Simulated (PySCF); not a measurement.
# C6H8F2: a tour of settings, part 2 of 2

PySCF 2.14.0. Atoms count from 0. Earlier steps stand in the parts before.

## 6. J couplings: PBE0/aug-cc-pVDZ

What the job is given:

```
{"job": {"kind": "j", "xc": "PBE0", "basis": "aug-cc-pVDZ"}, "charge": 0, "multiplicity": 1}
C      2.682569     0.399632    -0.046534
C      1.631131     0.284123     0.512852
C      0.358835     0.162479     1.202551
F      0.108790     1.313115     1.933742
C     -0.817261    -0.073463     0.236173
C     -0.938982     1.063502    -0.773827
C     -0.639306    -1.406391    -0.483810
F     -0.628365    -2.446475     0.414409
H      3.607571     0.484574    -0.534366
H      0.415854    -0.654831     1.936408
H     -1.726246    -0.120459     0.845719
H     -0.056866     1.102969    -1.409042
H     -1.817090     0.923283    -1.398803
H     -1.031722     2.011874    -0.251271
H      0.313024    -1.442958    -1.023447
H     -1.469534    -1.592031    -1.172165
```

With the program's defaults for keys left out, this is: PBE0/aug-cc-pVDZ indirect spin-spin coupling, non-relativistic, gas phase.

The log of the run:

```text
coarse grid: 13648 points
cycle   1  E = -432.5422107836  dE =  9.711e-01  |g| = 6.457e-01  |ddm| = 1.925e+01
cycle   2  E = -432.4883218299  dE =  5.389e-02  |g| = 8.856e-01  |ddm| = 3.327e+00
cycle   3  E = -432.6212479047  dE = -1.329e-01  |g| = 1.083e-01  |ddm| = 1.614e+00
cycle   4  E = -432.6231348203  dE = -1.887e-03  |g| = 5.648e-02  |ddm| = 3.275e-01
cycle   5  E = -432.6238014892  dE = -6.667e-04  |g| = 2.229e-02  |ddm| = 1.645e-01
cycle   6  E = -432.6239181040  dE = -1.166e-04  |g| = 4.655e-03  |ddm| = 7.856e-02
cycle   7  E = -432.6239233539  dE = -5.250e-06  |g| = 8.273e-04  |ddm| = 1.465e-02
final grid: 133432 points
cycle   8  E = -432.6365714498  dE = -6.634e-05  |g| = 9.527e-03  |ddm| = 3.283e-01
cycle   9  E = -432.6365581832  dE =  1.327e-05  |g| = 1.295e-02  |ddm| = 6.301e-02
cycle  10  E = -432.6365919305  dE = -3.375e-05  |g| = 1.536e-03  |ddm| = 2.571e-02
cycle  11  E = -432.6365923506  dE = -4.201e-07  |g| = 4.670e-04  |ddm| = 5.363e-03
cycle  12  E = -432.6365923822  dE = -3.161e-08  |g| = 2.879e-04  |ddm| = 1.752e-03
cycle  13  E = -432.6365924025  dE = -2.030e-08  |g| = 4.725e-05  |ddm| = 6.956e-04
cycle  14  E = -432.6365924031  dE = -5.190e-10  |g| = 1.284e-05  |ddm| = 2.258e-04
converged SCF energy = -432.6365924031

Indirect spin-spin couplings (Hz)
  i      j    bonds     total        FC       PSO       DSO        SD
  0 C    1 C    1    132.484   127.027     5.326     0.131         -
  0 C    2 C    2     -3.146    -2.961    -0.087    -0.098         -
  0 C    3 F    3     15.206    15.926    -0.356    -0.275    -0.089
  0 C    4 C    3      3.001     3.130    -0.083    -0.046         -
  0 C    6 C    4      0.333     0.352    -0.010    -0.009         -
  0 C    8 H    1    285.733   286.864    -1.670     0.539         -
  0 C    9 H    3      5.294     5.062     0.602    -0.370         -
  0 C   10 H    4      1.669     1.749     0.330    -0.410         -
  0 C   11 H    5      0.270     0.407    -0.327     0.190         -
  0 C   14 H    5      0.177     0.322    -0.353     0.208         -
  1 C    2 C    1    148.031   149.359    -1.657     0.329         -
  1 C    3 F    2     11.266    14.925    -3.142     0.099    -0.616
  1 C    4 C    2     -5.180    -5.199    -0.056     0.075         -
  1 C    5 C    3      1.336     1.321    -0.035     0.050         -
  1 C    6 C    3     -0.017    -0.022    -0.061     0.066         -
  1 C    7 F    4     -0.251    -0.300     0.103     0.028    -0.082
  1 C    8 H    2     32.434    28.855     4.718    -1.139         -
  1 C    9 H    2     -8.105    -7.948    -0.241     0.085         -
  1 C   10 H    3      5.770     5.854     0.273    -0.358         -
  1 C   12 H    4     -0.186    -0.152     0.211    -0.245         -
  1 C   15 H    4     -0.394    -0.357     0.195    -0.231         -
  2 C    3 F    1   -168.373  -211.141    24.179     1.020    17.569
  2 C    4 C    1     78.618    79.150    -0.870     0.338         -
  2 C    5 C    2     -4.423    -4.385    -0.092     0.053         -
  2 C    6 C    2     -4.587    -4.571    -0.104     0.088         -
  2 C    7 F    3      2.891     3.564    -0.813     0.195    -0.055
  2 C    8 H    3      4.388     4.591     0.196    -0.399         -
  2 C    9 H    1    157.915   157.052    -0.518     1.381         -
  2 C   10 H    2     -6.053    -5.989    -0.267     0.203         -
  2 C   11 H    3      1.778     1.814    -0.176     0.140         -
  2 C   12 H    3      6.455     6.573     0.220    -0.339         -
  2 C   13 H    3      1.727     1.726    -0.142     0.143         -
  2 C   14 H    3      2.851     2.695    -0.085     0.242         -
  2 C   15 H    3      7.535     7.615     0.246    -0.326         -
  3 F    4 C    2     17.038    16.743    -0.630     0.131     0.794
  3 F    5 C    3      2.475     3.359    -0.942     0.054     0.004
  3 F    6 C    3      6.385     6.153    -0.203    -0.244     0.680
  3 F    7 F    4     -0.608     1.132    -0.938    -0.743    -0.058
  3 F    8 H    4     -6.504    -7.266     1.252    -1.159     0.669
  3 F    9 H    2     32.708    29.400     7.396    -0.545    -3.542
  3 F   10 H    3      4.142     3.231     1.099     0.370    -0.559
  3 F   11 H    4     -0.619    -0.496     0.610    -0.469    -0.263
  3 F   12 H    4      0.346     1.018     0.582    -1.121    -0.134
  3 F   13 H    4      0.293     0.477    -1.356     1.275    -0.103
  3 F   14 H    4     -2.196    -1.463     0.382    -1.100    -0.015
  3 F   15 H    4      3.128     3.667     0.700    -1.303     0.063
  4 C    5 C    1     69.324    69.489    -0.415     0.251         -
  4 C    6 C    1     76.466    77.163    -0.999     0.302         -
  4 C    7 F    2     13.266    13.542    -1.309     0.082     0.952
  4 C    8 H    4     -1.418    -1.291     0.118    -0.246         -
  4 C    9 H    2     -4.661    -4.585    -0.192     0.116         -
  4 C   10 H    1    140.998   139.419     0.304     1.275         -
  4 C   11 H    2     -5.631    -5.679     0.014     0.034         -
  4 C   12 H    2     -3.658    -3.685     0.036    -0.009         -
  4 C   13 H    2     -4.811    -4.820    -0.023     0.033         -
  4 C   14 H    2     -3.842    -3.774    -0.129     0.061         -
  4 C   15 H    2     -1.885    -1.761    -0.152     0.028         -
  5 C    6 C    2     -3.472    -3.434    -0.087     0.050         -
  5 C    7 F    3      8.242     9.940    -1.835    -0.283     0.420
  5 C    9 H    3      4.037     4.187     0.271    -0.420         -
  5 C   10 H    2     -4.878    -4.841     0.016    -0.053         -
  5 C   11 H    1    146.730   145.081     0.829     0.820         -
  5 C   12 H    1    138.502   136.790     0.955     0.757         -
  5 C   13 H    1    143.248   141.660     0.792     0.796         -
  5 C   14 H    3      0.607     0.587    -0.044     0.063         -
  5 C   15 H    3      0.999     0.962    -0.056     0.093         -
  6 C    7 F    1   -172.300  -215.306    24.973     0.843    17.190
  6 C    8 H    5     -0.269    -0.210     0.070    -0.128         -
  6 C    9 H    3      0.581     0.567    -0.114     0.127         -
  6 C   10 H    2     -6.470    -6.326    -0.215     0.071         -
  6 C   11 H    3      2.474     2.350    -0.072     0.196         -
  6 C   12 H    3      2.107     2.027    -0.063     0.143         -
  6 C   13 H    3     10.925    10.994     0.272    -0.341         -
  6 C   14 H    1    161.000   160.321    -0.493     1.172         -
  6 C   15 H    1    152.665   151.987    -0.440     1.117         -
  7 F    8 H    6     -0.264     0.003     0.443    -0.664    -0.046
  7 F    9 H    4      0.160     0.297    -1.430     1.427    -0.134
  7 F   10 H    3      6.359     5.560     1.025     0.200    -0.426
  7 F   11 H    4     -2.076    -1.177     0.035    -1.031     0.096
  7 F   12 H    4     -1.717    -0.838     0.031    -0.952     0.042
  7 F   13 H    4      6.003     6.810     0.482    -1.309     0.021
  7 F   14 H    2     30.359    25.345     8.994    -0.828    -3.151
  7 F   15 H    2     30.232    25.222     9.054    -0.978    -3.067
  8 H    9 H    4     -3.150    -2.754     1.027    -1.423         -
  8 H   10 H    5     -0.482    -0.064     0.985    -1.403         -
  8 H   12 H    6     -0.300    -0.029     0.660    -0.932         -
  8 H   13 H    6     -0.264    -0.020     0.508    -0.752         -
  8 H   15 H    6     -0.357    -0.089     0.627    -0.895         -
  9 H   10 H    3      3.426     3.278    -0.215     0.363         -
  9 H   11 H    4     -0.805    -0.331     1.100    -1.573         -
  9 H   12 H    4      0.459     0.926     1.271    -1.737         -
  9 H   13 H    4     -0.795    -0.315     1.175    -1.654         -
  9 H   14 H    4     -0.201    -0.168     0.124    -0.157         -
  9 H   15 H    4     -0.996    -0.542     1.138    -1.592         -
 10 H   11 H    3      9.688    10.481     1.751    -2.544         -
 10 H   12 H    3      2.491     2.460     0.077    -0.045         -
 10 H   13 H    3      2.809     2.805     0.072    -0.068         -
 10 H   14 H    3      7.761     8.621     1.698    -2.558         -
 10 H   15 H    3      2.974     2.969     0.087    -0.081         -
 11 H   12 H    2    -12.913   -12.481     1.880    -2.311         -
 11 H   13 H    2    -13.936   -13.539     1.725    -2.121         -
 11 H   14 H    4      0.277    -0.190    -1.153     1.619         -
 11 H   15 H    4     -0.151    -0.139     0.153    -0.165         -
 12 H   13 H    2    -13.733   -13.286     1.910    -2.358         -
 12 H   14 H    4     -0.251    -0.137     0.397    -0.511         -
 12 H   15 H    4      0.295    -0.139    -1.069     1.504         -
 13 H   14 H    4     -0.789    -0.422     1.003    -1.371         -
 13 H   15 H    4     -0.599    -0.228     1.014    -1.385         -
 14 H   15 H    2    -10.033    -9.516     1.356    -1.873         -
```

Wall time 76 s (1 thread of Arm Neoverse V2, shared host); peak memory 1 GiB.

The basis is not made for couplings: without tight functions at the nuclei these values are rough.

This run: J(C0,H8) 285.7 Hz, J(C6,F7) -172.3 Hz, J(C2,F3) -168.4 Hz (means over like pairs).

## 7. Comparing the runs: spin-spin couplings

Couplings (Hz), each a mean over the pairs like the one named, with basis size and wall time:

| run | C2–F3 | C6–F7 | C0–H8 | C0–C1 | C2–H9 | C6–H14 | C6–H15 | functions | time |
| --- | --- | --- | --- | --- | --- | --- | --- | --- | --- |
| PBE0/MINI | -300.3 | -294.0 | 137.0 | 96.8 | 82.8 | 79.6 | 79.0 | 48 | 6.4 s |
| PBE0/aug-cc-pVDZ | -168.4 | -172.3 | 285.7 | 132.5 | 157.9 | 161.0 | 152.7 | 256 | 76 s |

## 8. Outcome

What follows sums up all 2 parts.

```
                                 quantity                                            value
largest coupling of the table (PBE0/MINI)                         1J(C,F) C2–F3, -300.3 Hz
  range of J(C2,F3), mean over like pairs                              -300.3 to -168.4 Hz
            property runs in this session  5, of which 2 failed and 2 gave unsound results
```

Single values in the summary come from the first run of each kind that ended normally (PBE0/MINI), which need not be the best level. A minimal basis gives no usable values, so read them as a test of settings alone. In the run at PBE0/MINI, the largest coupling of the table is C2–F3, -300.3 Hz, of which the Fermi-contact term gives -305.7 Hz. Couplings across rotatable bonds belong to this one conformer; where others are populated, the observed values are averages. Density functionals describe couplings to fluorine poorly, F–F couplings above all, so those rows are rough. The coupling C2–F3, as a mean over pairs of its kind, runs from -300.3 Hz (PBE0/MINI) to -168.4 Hz (PBE0/aug-cc-pVDZ). Couplings from bases without tight functions are rough.
